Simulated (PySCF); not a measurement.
# C5H5Yb (Yb(Cp)2+): the cost of one run

The runs use PySCF 2.14.0; PBE0, Yb lcecp-1-SVP with ECP59, C def2-SVP, H def2-SVP; scalar-relativistic core potentials, no spin–orbit coupling.

1 further run of the same task is left out (for a known fault of the program).

## 1. The starting structure

11 atoms, charge 2, spin multiplicity 1.

Bond lengths: Yb1–C2 2.517 Å, Yb1–C3 2.517 Å, Yb1–C4 2.517 Å, Yb1–C5 2.517 Å, Yb1–C6 2.517 Å, C2–C3 1.422 Å, C2–C6 1.422 Å, C2–H7 1.091 Å, C3–C4 1.422 Å, C3–H8 1.091 Å, C4–C5 1.422 Å, C4–H9 1.091 Å, C5–C6 1.422 Å, C5–H10 1.091 Å, C6–H11 1.091 Å. Angles: C2–Yb1–C3 32.8°, C2–Yb1–C4 54.4°, C2–Yb1–C5 54.4°, C2–Yb1–C6 32.8°, C3–Yb1–C4 32.8°, C3–Yb1–C5 54.4°, C3–Yb1–C6 54.4°, C4–Yb1–C5 32.8°, C4–Yb1–C6 54.4°, C5–Yb1–C6 32.8°, Yb1–C2–C3 73.6°, Yb1–C2–C6 73.6°, Yb1–C2–H7 121.4°, C3–C2–C6 108.0°, C3–C2–H7 126.0°, C6–C2–H7 126.0°, Yb1–C3–C2 73.6°, Yb1–C3–C4 73.6° and more.

As a file:

```
Yb    0.0000    0.0000    0.0000
C     1.2100    0.0000    2.2076
C     0.3739    1.1508    2.2076
C    -0.9789    0.7112    2.2076
C    -0.9789   -0.7112    2.2076
C     0.3739   -1.1508    2.2076
H     2.3000    0.0000    2.2576
H     0.7107    2.1874    2.2576
H    -1.8607    1.3519    2.2576
H    -1.8607   -1.3519    2.2576
H     0.7107   -2.1874    2.2576
```

Formal oxidation states: Yb +3. Ligands: Cp is cyclopentadienyl. Each metal's 13 4f electrons lie in its core potential, so multiplicities, spins and levels count the valence alone.

## 2. SCF at the start, singlet

run.py (the lines that set the calculation) reads:

```python
mol = gto.M(atom='''
Yb     0.00000     0.00000     0.00000
C      1.21000     0.00000     2.20760
C      0.37390     1.15080     2.20760
C     -0.97890     0.71120     2.20760
C     -0.97890    -0.71120     2.20760
C      0.37390    -1.15080     2.20760
H      2.30000     0.00000     2.25760
H      0.71070     2.18740     2.25760
H     -1.86070     1.35190     2.25760
H     -1.86070    -1.35190     2.25760
H      0.71070    -2.18740     2.25760''',
    basis={'Yb': 'lcecp-1-SVP', 'C': 'def2-SVP', 'H': 'def2-SVP'},
    ecp={'Yb': 'lcecp-1-SVP'},
    charge=2, spin=0)
mf = dft.RKS(mol, xc='PBE0')
mf.grids.atom_grid = (50, 194)  # f atoms: unpruned, at least (60, 302)
mf = mf.density_fit()  # fitting sets: Yb AutoAux, C def2-universal-JKFIT, H def2-universal-JKFIT
mf.conv_tol = 1e-08; mf.max_cycle = 55
mf.kernel(dm0)  # dm0: free metal ions and neutral atoms
```

Launch:

```console
> OMP_NUM_THREADS=2 python run.py
```

What time and memory should one allow on 2 threads of Arm Neoverse V1, shared host?

About 4.6 s, with a peak of 0.75 GiB.
